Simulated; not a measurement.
This script drives the DFT code, driven from Python.

Script `run_opt.py`:
```python
import itertools

import dft as az
from ase import Atoms
from ase.data import atomic_numbers, covalent_radii
import numpy as np

atoms = Atoms(["C", "C", "Si", "P", "Al", "H", "H", "H", "H", "H", "H"], positions=[
    (-0.7647, 2.0765, 1.6761),
    (-0.8345, 0.9844, 1.2567),
    (-0.8877, -0.7192, 0.6278),
    (-0.6246, -0.7031, -1.5651),
    (1.559, -0.1258, -1.5905),
    (-0.7975, 3.1334, 2.0199),
    (0.297, -1.4677, 1.2249),
    (-2.0789, -1.345, 1.0302),
    (-0.4323, -2.122, -1.6194),
    (2.0643, 1.079, -2.4786),
    (2.5653, -0.8475, -0.5614),
])
system = az.Crystal.molecule_from_ase(atoms)

calc = (
    system.calculation()
    .basis(gaussian="def2-SVP")
    .functional("b3lyp")
)
symbols = [site.symbol for site in system.cartesian_sites]
start = np.array([site.position_ang for site in system.cartesian_sites], dtype=float)
data = calc.relax(force_tolerance=0.01, max_steps=100).run(threads=1, backend="cpu").report
end = np.array(data["positions_ang"])

print("reference energy %16.6f eV" % data["reference_energy_ev"])
print("total energy     %16.6f eV" % data["free_energy_ev"])
print("occupied orbitals outside the frozen core (up, down):", data["n_occupied"], " frozen:", data["n_frozen"], " virtual:", data["n_virtual"])

radius = [covalent_radii[atomic_numbers[s]] for s in symbols]
span = lambda where, i, j: np.linalg.norm(where[i] - where[j])
bonded = [(i, j) for i, j in itertools.combinations(range(len(symbols)), 2) if min(span(start, i, j), span(end, i, j)) < 1.2 * (radius[i] + radius[j])]
print("pair        before    after (A)")
for i, j in bonded:
    print(f"{symbols[i]}{i}-{symbols[j]}{j}".ljust(10), f"{span(start, i, j):8.4f} {span(end, i, j):8.4f}")
for first, second in list(itertools.combinations(bonded, 2)):
    shared = set(first) & set(second)
    if shared and symbols[(j := shared.pop())] != "H":
        i, k = sorted((set(first) | set(second)) - {j})
        u, v = end[i] - end[j], end[k] - end[j]
        angle = np.degrees(np.arccos(np.clip(u @ v / np.linalg.norm(u) / np.linalg.norm(v), -1, 1)))
        print(f"final angle {symbols[i]}{i}-{symbols[j]}{j}-{symbols[k]}{k}: {angle:.2f} deg")

charges = data["charge_distribution"]
print("dipole moment", round(4.803205 * float(np.linalg.norm(charges["dipole_moment_e_ang"])), 3), "D")
print("Mulliken:", [(s, round(q, 3)) for s, q in zip(symbols, charges["mulliken_charges_e"])])
```

It is started by `python run_opt.py`. Estimate its wall time and peak memory on 1 thread of Arm Neoverse V1, on a shared host.

It took about 4.3 min, with a peak of 0.33 GiB, for 1 run of the engine.

```console
$ python run_opt.py
reference energy    -25926.233222 eV
total energy        -25926.233222 eV
occupied orbitals outside the frozen core (up, down): [30, 30]  frozen: 0  virtual: [82, 82]
pair        before    after (A)
C0-C1        1.1719   1.2257
C0-H5        1.1119   1.0772
C1-Si2       1.8168   1.8739
Si2-P3       2.2087   2.2533
Si2-H6       1.5233   1.4881
Si2-H7       1.4045   1.4876
P3-Al4       2.2588   2.4089
P3-H8        1.4329   1.4329
Al4-H9       1.5797   1.5843
Al4-H10      1.6101   1.5857
final angle C1-C0-H5: 175.91 deg
final angle C0-C1-Si2: 168.84 deg
final angle C1-Si2-P3: 102.35 deg
final angle C1-Si2-H6: 107.88 deg
final angle C1-Si2-H7: 106.56 deg
final angle P3-Si2-H6: 115.99 deg
final angle P3-Si2-H7: 113.07 deg
final angle Si2-P3-Al4: 84.43 deg
final angle Si2-P3-H8: 91.58 deg
final angle H6-Si2-H7: 110.15 deg
final angle Al4-P3-H8: 93.24 deg
final angle P3-Al4-H9: 114.92 deg
final angle P3-Al4-H10: 117.25 deg
final angle H9-Al4-H10: 122.39 deg
dipole moment 2.326 D
Mulliken: [('C', -0.174), ('C', -0.066), ('Si', 0.398), ('P', -0.266), ('Al', 0.468), ('H', 0.055), ('H', -0.055), ('H', -0.052), ('H', 0.009), ('H', -0.152), ('H', -0.164)]
```

What to keep in mind:
- These settings explore the input space; basis and method may be short of convergence.
- The end point is the stationary point reached from this start; no frequency run checks that it is a minimum, and the basis set is modest.
- b3lyp holds the VWN-RPA fit, as in Gaussian; the form of ORCA and Turbomole is b3lyp5.

(Lines on the test bed's own set-up are left out of the output.)
